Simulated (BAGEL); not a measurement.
# GaH2ClO2 (SMILES [OH][Ga]([OH])[Cl]): RI-MP2/6-31G(d) (density fitting with qzvpp-jkfit, spherical functions)

Aim: the energy change on altering one bond length of GaH2ClO2 at RI-MP2/6-31G* (density fitting with qzvpp-jkfit, spherical functions), from 2 runs. 

The calculation is run with BAGEL 1.2.2.

### 1 The system as given

GaH2ClO2 has 6 atoms, charge 0, and is taken as a singlet. As SMILES, `[OH][Ga]([OH])[Cl]`. Geometry: relaxed at PBE0-D4/def2-TZVP. This is one conformer, not always the lowest.

Bond lengths: O1–Ga2 1.772 Å, Ga2–O3 1.766 Å, Ga2–Cl4 2.121 Å, O1–H5 0.960 Å, O3–H6 0.961 Å. Angles: O1–Ga2–O3 119.7°, O1–Ga2–Cl4 121.3°, O3–Ga2–Cl4 119.0°, Ga2–O1–H5 113.7°, Ga2–O3–H6 112.5°.

### 2 A single-point energy at RI-MP2/6-31G(d) (density fitting with qzvpp-jkfit, spherical functions)

The input, input.json:

```json
{ "bagel" : [

{
  "title" : "molecule",
  "basis" : "6-31gs.json",
  "df_basis" : "qzvpp-jkfit",
  "angstrom" : "true",
  "geometry" : [
    { "atom" : "O", "xyz" : [   -0.318900,    1.428400,   -0.310500 ] },
    { "atom" : "Ga", "xyz" : [   -0.083500,   -0.317000,   -0.112700 ] },
    { "atom" : "O", "xyz" : [    1.066000,   -0.913800,    1.087500 ] },
    { "atom" : "Cl", "xyz" : [   -1.158500,   -1.714500,   -1.292500 ] },
    { "atom" : "H", "xyz" : [   -0.962300,    1.656200,   -0.985700 ] },
    { "atom" : "H", "xyz" : [    1.499300,   -0.203200,    1.567700 ] }
  ]
},
{
  "title" : "hf"
},
{
  "title" : "mp2",
  "ncore" : 16
}

]}
```

The basis set 6-31G* is read from a file made from the Basis Set Exchange's data (not shown).

Run with:

```console
BAGEL_NUM_THREADS=1 BAGEL input.json > input.out
```

The program printed:

```text
* using 1 threads per process

  ===============================================================
  ===============================================================

  *** Geometry ***

  { "atom" : "O", "xyz" : [     -0.602634,      2.699285,     -0.586760 ] },
  { "atom" : "Ga", "xyz" : [     -0.157792,     -0.599043,     -0.212972 ] },
  { "atom" : "O", "xyz" : [      2.014448,     -1.726832,      2.055077 ] },
  { "atom" : "Cl", "xyz" : [     -2.189248,     -3.239935,     -2.442471 ] },
  { "atom" : "H", "xyz" : [     -1.818483,      3.129764,     -1.862703 ] },
  { "atom" : "H", "xyz" : [      2.833266,     -0.383992,      2.962524 ] },

  Number of auxiliary basis functions:      584

  Since a DF basis is specified, we compute 2- and 3-index integrals:
    o Being stored without compression. Storage requirement is 0.031 GB

  Number of basis functions:       82
  Number of electrons      :       66

    * METHOD: MOLECULE                             0.28

  *** RHF ***

  === Nuclear Repulsion ===
   363.8838082747

      * DIIS with orbital gradients will be used.

  === RHF iteration (6-31gs.json) ===
      0      -2533.12471976          0.02521624           0.10
      1      -2533.29026803          0.01816451           0.11
      2      -2533.43813122          0.00115351           0.10
      3      -2533.43897270          0.00040674           0.09
      4      -2533.43906601          0.00009722           0.10
      5      -2533.43907168          0.00002712           0.09
      6      -2533.43907245          0.00000950           0.09
      7      -2533.43907259          0.00000257           0.09
      8      -2533.43907260          0.00000136           0.10
      9      -2533.43907260          0.00000040           0.10
     10      -2533.43907260          0.00000011           0.09
     11      -2533.43907260          0.00000006           0.09
     12      -2533.43907260          0.00000002           0.10
     13      -2533.43907260          0.00000001           0.09
    * SCF iteration converged.

    * Permanent dipole moment:
           (    0.085260,    -0.731053,     0.069129) a.u.

    * METHOD: HF                                   1.56

  *** RHF ***

  === Nuclear Repulsion ===
   363.8838082747

      * DIIS with orbital gradients will be used.

  === RHF iteration (6-31gs.json) ===
      0      -2533.43907260          0.00000000           0.09
    * SCF iteration converged.

    * Permanent dipole moment:
           (    0.085260,    -0.731053,     0.069129) a.u.

  === DF-MP2 calculation ===

    * freezing 16 orbitals
    * 3-index integral transformation done
    * assembly done

      MP2 correlation energy:   -0.7281500160      0.05

      MP2 total energy:       -2534.1672226179

    * METHOD: MP2                                  0.24

  ===============================================================
```

Run time: 2.4 s. Hardware: 1 thread of Intel Xeon 6975P-C (Granite Rapids), shared host; peak memory 0.15 GiB.

### 3 The distorted shape, same level

The input, calc.json:

```json
{ "bagel": [

{
  "title": "molecule",
  "basis": "6-31gs.json",
  "df_basis": "qzvpp-jkfit",
  "angstrom": true,
  "geometry": [
    { "atom": "O", "xyz": [      -0.389526,       1.952062,      -0.369845 ] },
    { "atom": "Ga", "xyz": [      -0.083500,      -0.317000,      -0.112700 ] },
    { "atom": "O", "xyz": [       1.066000,      -0.913800,       1.087500 ] },
    { "atom": "Cl", "xyz": [      -1.158500,      -1.714500,      -1.292500 ] },
    { "atom": "H", "xyz": [      -1.032926,       2.179862,      -1.045045 ] },
    { "atom": "H", "xyz": [       1.499300,      -0.203200,       1.567700 ] }
  ]
},

{
  "title": "hf",
  "charge": 0
},

{
  "title": "mp2",
  "charge": 0,
  "ncore": 16
}

]}
```

The basis set 6-31G* is read from a file made from the Basis Set Exchange's data (not shown).

Run with:

```console
BAGEL_NUM_THREADS=1 BAGEL calc.json > calc.out
```

The program printed:

```text
* using 1 threads per process

  ===============================================================
  ===============================================================

  *** Geometry ***

  { "atom" : "O", "xyz" : [     -0.736097,      3.688863,     -0.698906 ] },
  { "atom" : "Ga", "xyz" : [     -0.157792,     -0.599043,     -0.212972 ] },
  { "atom" : "O", "xyz" : [      2.014448,     -1.726832,      2.055077 ] },
  { "atom" : "Cl", "xyz" : [     -2.189248,     -3.239935,     -2.442471 ] },
  { "atom" : "H", "xyz" : [     -1.951947,      4.119342,     -1.974849 ] },
  { "atom" : "H", "xyz" : [      2.833266,     -0.383992,      2.962524 ] },

  Number of auxiliary basis functions:      584

  Since a DF basis is specified, we compute 2- and 3-index integrals:
    o Being stored without compression. Storage requirement is 0.031 GB

  Number of basis functions:       82
  Number of electrons      :       66

    * METHOD: MOLECULE                             0.39

  *** RHF ***

  === Nuclear Repulsion ===
   340.9319283456

      * DIIS with orbital gradients will be used.

  === RHF iteration (6-31gs.json) ===
      0      -2532.97817137          0.02701543           0.10
      1      -2533.10319437          0.02316966           0.09
      2      -2533.36532055          0.00190638           0.09
      3      -2533.36763815          0.00093323           0.10
      4      -2533.36824815          0.00023693           0.10
      5      -2533.36834650          0.00010386           0.09
      6      -2533.36836684          0.00004866           0.09
      7      -2533.36837217          0.00001540           0.09
      8      -2533.36837247          0.00000641           0.09
      9      -2533.36837251          0.00000281           0.09
     10      -2533.36837252          0.00000118           0.10
     11      -2533.36837252          0.00000056           0.09
     12      -2533.36837252          0.00000021           0.09
     13      -2533.36837252          0.00000009           0.09
     14      -2533.36837252          0.00000003           0.10
     15      -2533.36837252          0.00000002           0.10
     16      -2533.36837252          0.00000001           0.09
    * SCF iteration converged.

    * Permanent dipole moment:
           (   -0.038988,     0.047990,    -0.039526) a.u.

    * METHOD: HF                                   1.84

  *** RHF ***

  === Nuclear Repulsion ===
   340.9319283456

      * DIIS with orbital gradients will be used.

  === RHF iteration (6-31gs.json) ===
      0      -2533.36837252          0.00000000           0.09
    * SCF iteration converged.

    * Permanent dipole moment:
           (   -0.038988,     0.047990,    -0.039526) a.u.

  === DF-MP2 calculation ===

    * freezing 16 orbitals
    * 3-index integral transformation done
    * assembly done

      MP2 correlation energy:   -0.7390659759      0.04

      MP2 total energy:       -2534.1074384974

    * METHOD: MP2                                  0.24

  ===============================================================
```

Wall time 2.9 s (1 thread of Intel Xeon 6975P-C (Granite Rapids), shared host); peak memory 0.15 GiB.

### 4 What came out

Level: RI-MP2/6-31G* (density fitting with qzvpp-jkfit, spherical functions), 16 core orbitals frozen.

| quantity | value |
| --- | --- |
| first shape: total energy | -2534.16722 Eh |
| first shape: correlation energy (16 core orbitals frozen) | -728.2 mEh |
| distorted shape: total energy | -2534.10744 Eh |
| distorted shape: correlation energy (16 core orbitals frozen) | -739.1 mEh |
| energy change with the O1–Ga2 bond stretched from 1.772 to 2.304 Å | 1.627 eV |

**Reading.** With the O1–Ga2 bond stretched from 1.772 to 2.304 Å the energy rises by 1.63 eV (157 kJ/mol). The first shape isn't relaxed at this level, so the change isn't measured from a minimum.
